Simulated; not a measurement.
# C2H9NOSi2: the cost of one run

Method: RKS PBE0-D4/STO-3G.

## Step 1: The structure to begin with

Bond lengths: C1–N2 1.230 Å, N2–Si3 1.747 Å, Si3–O4 1.606 Å, Si3–Si5 2.357 Å, Si5–C6 1.873 Å, C1–H7 1.140 Å, C1–H8 1.098 Å, Si3–H9 1.447 Å, O4–H10 0.990 Å, Si5–H11 1.450 Å, Si5–H12 1.504 Å, C6–H13 1.052 Å, C6–H14 1.115 Å, C6–H15 1.069 Å. Angles (14 of 23 angles, heavy atoms first): C1–N2–Si3 116.4°, N2–Si3–O4 103.5°, N2–Si3–Si5 111.6°, O4–Si3–Si5 108.8°, Si3–Si5–C6 108.5°, N2–C1–H7 124.9°, N2–C1–H8 122.1°, N2–Si3–H9 107.3°, O4–Si3–H9 114.2°, Si5–Si3–H9 111.2°, Si3–O4–H10 116.4°, Si3–Si5–H11 110.1°, Si3–Si5–H12 111.0°, C6–Si5–H11 109.9°.

As a file:

```xyz
15

C    -2.1714    0.2194    1.7270
N    -1.0929   -0.2479    1.3659
Si   -0.8789   -0.4707   -0.3538
O    -1.4510   -1.9484   -0.6139
Si    1.3986   -0.4211   -0.9595
C     2.1176    1.2256   -0.4322
H    -3.0034    0.5591    1.0249
H    -2.3859    0.4478    2.7793
H    -1.6211    0.5781   -1.0199
H    -1.3851   -2.5855    0.1404
H     1.5361   -0.5825   -2.3938
H     2.1639   -1.5185   -0.2729
H     3.1271    1.2959   -0.7195
H     2.0215    1.3675    0.6691
H     1.6031    2.0306   -0.9118
```

## Step 2: Preparing the start

Input file input.yaml:

```yaml
crystal:
  periodic: [false, false, false]
  atoms:
    - { symbol: C, position_ang: [-2.1714, 0.2194, 1.727] }
    - { symbol: "N", position_ang: [-1.0929, -0.2479, 1.3659] }
    - { symbol: Si, position_ang: [-0.8789, -0.4707, -0.3538] }
    - { symbol: O, position_ang: [-1.451, -1.9484, -0.6139] }
    - { symbol: Si, position_ang: [1.3986, -0.4211, -0.9595] }
    - { symbol: C, position_ang: [2.1176, 1.2256, -0.4322] }
    - { symbol: H, position_ang: [-3.0034, 0.5591, 1.0249] }
    - { symbol: H, position_ang: [-2.3859, 0.4478, 2.7793] }
    - { symbol: H, position_ang: [-1.6211, 0.5781, -1.0199] }
    - { symbol: H, position_ang: [-1.3851, -2.5855, 0.1404] }
    - { symbol: H, position_ang: [1.5361, -0.5825, -2.3938] }
    - { symbol: H, position_ang: [2.1639, -1.5185, -0.2729] }
    - { symbol: H, position_ang: [3.1271, 1.2959, -0.7195] }
    - { symbol: H, position_ang: [2.0215, 1.3675, 0.6691] }
    - { symbol: H, position_ang: [1.6031, 2.0306, -0.9118] }
basis:
  gaussian: { orbitals: STO-3G }
hamiltonian:
  xc: pbe0
  dispersion: d4
relax:
  f_tol: 0.02
  max_steps: 40
scf:
  lower_state_search: "off"
output:
  orbitals: {}
```

Run with:

```bash
dft run input.yaml --threads 1 --pin off --max-ram 2048MiB --backend cpu --events-out ev --progress --plain --runs-dir out
```

Q: Estimate wall time and peak memory on 1 thread of Arm Neoverse V2, shared host.

About 89 s, with a peak of 0.14 GiB.
